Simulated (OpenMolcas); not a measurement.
# KF (SMILES [F][K]), step by step

Aim: a series of 8 runs (UHF/def2-TZVPP, CASSCF(8,8)/def2-TZVPP, CASPT2(8,8)/def2-TZVPP, CASPT2[IPEA 0](8,8)/def2-TZVPP, SC-NEVPT2(8,8)/def2-TZVPP, PC-NEVPT2(8,8)/def2-TZVPP, MC-PDFT[tPBE](8,8)/def2-TZVPP, MC-PDFT[ftPBE](8,8)/def2-TZVPP) of KF. 

The calculation is run with OpenMolcas 26.06.

**1. Starting point**

KF: 2 atoms, total charge 0, spin state singlet. SMILES: `[F][K]`. The F1–K2 distance was set to 3.939 Å, away from the relaxed value.

**2. The energy at UHF/def2-TZVPP (run 1)**

File step1.input:

```
>>> EXPORT MOLCAS_PRINT=2

&GATEWAY
 BASLIB=$CurrDir
 BASISSET
 F.def2-TZVPP....
 F1 2.436278 -0.894086 1.219769 angstrom
 End of Basis
 BASISSET
 K.def2-TZVPP....
 K2 -0.916600 0.302200 -0.466300 angstrom
 End of Basis

&SEWARD

&SCF
 UHF
 SCRAMBLE=0.25
 PRORBITALS=1 1
```

The basis set def2-TZVPP is read from a file made from the Basis Set Exchange's data (not shown).

Started as:

```sh
$ export MOLCAS_MEM=1860
$ pymolcas step1.input > step1.log
```

The log of the run:

```text
--- Start Module: gateway ---
[...]
--- Stop Module: gateway /rc=_RC_ALL_IS_WELL_ ---
--- Start Module: seward ---
[...]
      Basis functions           64
--- Stop Module: seward /rc=_RC_ALL_IS_WELL_ ---
[...]
--- Start Module: scf ---
[...]
       Convergence after  15 Iterations
[...]
::    Total SCF energy                               -698.5910521045
[...]
      Total spin, S                                    -0.0000000000
[...]
      Total electronic charge=   28.000000
      Total            charge=   -0.000000
[...]
      Dipole Moment (debye):
      Origin of the operator (angstrom)=    0.1824   -0.0899    0.0863
                   X= -1.5320E+01               Y=  5.4662E+00               Z= -7.7041E+00           Total=  1.7998E+01
      Quadrupole Moment (debye*angstrom):
[...]
--- Stop Module: scf /rc=_RC_ALL_IS_WELL_ ---
[...]
```

Run time: 3.3 s. Hardware: 1 thread of Arm Neoverse V1, shared host; peak memory 0.4 GiB.

**3. A single-point energy at CASSCF(8,8)/def2-TZVPP (run 2)**

File step2.inp:

```
* FK CASSCF
>>> EXPORT MOLCAS_PRINT=2

&GATEWAY
  BasLib=$CurrDir
  BasisSet
  F.def2-TZVPP....
  F1 2.436278 -0.894086 1.219769 angstrom
  End of Basis
  BasisSet
  K.def2-TZVPP....
  K2 -0.916600 0.302200 -0.466300 angstrom
  End of Basis

&SEWARD

&RASSCF
  FileOrb=$CurrDir/step1.UnaOrb
  Spin=1
  Nactel=8 0 0
  Inactive=10
  Ras2=8
  OrbListing=NoCore
```

The basis set def2-TZVPP is read from a file made from the Basis Set Exchange's data (not shown).

Started as:

```sh
$ export MOLCAS_MEM=1860
$ pymolcas step2.inp > step2.log
```

The log of the run:

```text
--- Start Module: gateway ---
[...]
--- Stop Module: gateway /rc=_RC_ALL_IS_WELL_ ---
--- Start Module: seward ---
[...]
      Basis functions           64
--- Stop Module: seward /rc=_RC_ALL_IS_WELL_ ---
[...]
--- Start Module: rasscf ---
[...]
      Number of active orbitals                  8
[...]
      Spin quantum number                      0.0
[...]
      Active orbitals                            8
[...]
      Number of CSFs                          1764
[...]
      Number of root(s) required                 1
[...]
 ###    WARNING: Large orbital rotation.                                     ###
 ###############################################################################
      Molecular orbital  16 of symmetry 1 MO space 2  weight is    0.216640
[...]
 ###    WARNING: Large orbital rotation.                                     ###
 ###############################################################################
      Molecular orbital   8 of symmetry 1 MO space 1  weight is    0.318448
[...]
 ###    WARNING: Large orbital rotation.                                     ###
 ###############################################################################
      Molecular orbital  11 of symmetry 1 MO space 2  weight is    0.334466
[...]
      Convergence after 19 iterations
[...]
      printout of CI-coefficients larger than  0.05 for root  1
      energy=    -698.740300
      conf/sym  11111111     Coeff  Weight
             1  22220000   0.98140 0.96315
            18  22202000  -0.06200 0.00384
            29  22udud00  -0.05200 0.00270
            41  2u2du0d0  -0.05200 0.00270
            60  22020200  -0.05515 0.00304
            93  20220020  -0.05515 0.00304
[...]
      Natural orbitals and occupation numbers for root  1
      sym 1:   1.989287   1.979070   1.979069   1.976861   0.022962   0.020605   0.020604   0.011543
      ************************************************************************************************************************
      *                                                    Final results                                                     *
[...]
::    RASSCF root number  1 Total energy:   -698.74029986
[...]
      Total electronic charge=   28.000000
      Total            charge=   -0.000000
[...]
      Dipole Moment (debye):
      Origin of the operator (angstrom)=    0.1824   -0.0899    0.0863
                   X= -1.5066E+01               Y=  5.3755E+00               Z= -7.5765E+00           Total=  1.7700E+01
      Quadrupole Moment (debye*angstrom):
[...]
--- Stop Module: rasscf /rc=_RC_ALL_IS_WELL_ ---
[...]
```

Run time: 5.1 s. Hardware: 1 thread of Arm Neoverse V1, shared host; peak memory 0.4 GiB.

Runs 3 to 7 aren't shown in full; the table further down has their settings and results.

**4. A single-point energy at MC-PDFT[ftPBE](8,8)/def2-TZVPP (run 8)**

File step8.input:

```
* FK MC-PDFT

&gateway
 baslib = $CurrDir
 basisset
 F.def2-TZVPP....
 F1 2.436278 -0.894086 1.219769 angstrom
 End of Basis
 basisset
 K.def2-TZVPP....
 K2 -0.916600 0.302200 -0.466300 angstrom
 End of Basis

&seward

&rasscf
 fileorb = $CurrDir/step2.RasOrb
 spin = 1
 nactel = 8 0 0
 inactive = 10
 ras2 = 8
 orblisting = NoCore

&mcpdft
 ksdft = FT:PBE
```

The basis set def2-TZVPP is read from a file made from the Basis Set Exchange's data (not shown).

Started as:

```sh
$ export MOLCAS_MEM=1860
$ pymolcas step8.input > step8.log
```

The log of the run:

```text
--- Start Module: gateway ---
[...]
--- Stop Module: gateway /rc=_RC_ALL_IS_WELL_ ---
[...]
      Basis functions           64
[...]
--- Start Module: rasscf ---
[...]
      Number of active orbitals                  8
[...]
      Spin quantum number                      0.0
[...]
      Active orbitals                            8
[...]
      Number of CSFs                          1764
[...]
      Number of root(s) required                 1
[...]
      Convergence after  5 iterations
[...]
      printout of CI-coefficients larger than  0.05 for root  1
      energy=    -698.740300
      conf/sym  11111111     Coeff  Weight
             1  22220000   0.98140 0.96315
            18  22202000  -0.06200 0.00384
            29  22udud00  -0.05197 0.00270
            41  2u2du0d0  -0.05197 0.00270
            60  22020200  -0.05509 0.00303
            93  20220020  -0.05509 0.00303
[...]
      Natural orbitals and occupation numbers for root  1
      sym 1:   1.989287   1.979069   1.979069   1.976860   0.022962   0.020604   0.020604   0.011543
      ************************************************************************************************************************
      *                                                    Final results                                                     *
[...]
::    RASSCF root number  1 Total energy:   -698.74029986
[...]
      Total electronic charge=   28.000000
      Total            charge=   -0.000000
[...]
      Dipole Moment (debye):
      Origin of the operator (angstrom)=    0.1824   -0.0899    0.0863
                   X= -1.5066E+01               Y=  5.3755E+00               Z= -7.5764E+00           Total=  1.7700E+01
      Quadrupole Moment (debye*angstrom):
[...]
--- Stop Module: rasscf /rc=_RC_ALL_IS_WELL_ ---
[...]
--- Start Module: mcpdft ---
[...]
 ###    WARNING: Deprecation warning: KSDF should be replaced                ###
 ###    with FUNC keyword                                                    ###
 ###############################################################################
[...]
::    MCPDFT root number  1 Total energy:   -699.54089057
--- Stop Module: mcpdft /rc=_RC_ALL_IS_WELL_ ---
[...]
```

It took 3.6 s on 1 thread of Arm Neoverse V1, shared host; peak memory 0.4 GiB.

**5. The series**

| run | level | scramble | active rule | energy (Eh) | dipole moment (D) of the reference | wall time |
| --- | --- | --- | --- | --- | --- | --- |
| 1 | UHF/def2-TZVPP | 0.25 | – | -698.591052 | 18.00 | 3.3 s |
| 2 | CASSCF(8,8)/def2-TZVPP | – | frontier window | -698.740300 | 17.70 | 5.1 s |
| 3 | CASPT2(8,8)/def2-TZVPP | – | frontier window | -699.012879 | 17.70 | 5.1 s |
| 4 | CASPT2[IPEA 0](8,8)/def2-TZVPP | – | frontier window | -699.013259 | 17.70 | 5.1 s |
| 5 | SC-NEVPT2(8,8)/def2-TZVPP | – | frontier window | -698.999881 | 17.70 | 4.8 s |
| 6 | PC-NEVPT2(8,8)/def2-TZVPP | – | frontier window | -699.001007 | 17.70 | 4.8 s |
| 7 | MC-PDFT[tPBE](8,8)/def2-TZVPP | – | frontier window | -699.411144 | 17.70 | 3.3 s |
| 8 | MC-PDFT[ftPBE](8,8)/def2-TZVPP | – | frontier window | -699.540891 | 17.70 | 3.6 s |

**6. Summary of results**

| quantity | value |
| --- | --- |
| run 8, MC-PDFT[ftPBE](8,8)/def2-TZVPP: total energy | -699.54089 Eh |
| run 8, MC-PDFT[ftPBE](8,8)/def2-TZVPP: dipole moment (CASSCF density) | 17.70 D |

What this shows: Below the UHF energy at the same shape and in the same basis (def2-TZVPP): CASSCF(8,8) -149.2 mEh; CASPT2(8,8) -421.8 mEh; CASPT2[IPEA 0](8,8) -422.2 mEh; SC-NEVPT2(8,8) -408.8 mEh; PC-NEVPT2(8,8) -410.0 mEh. Active-space methods hold only the correlation inside their space unless a perturbation or CI step follows. All runs together took 35 s, the longest 5.1 s.
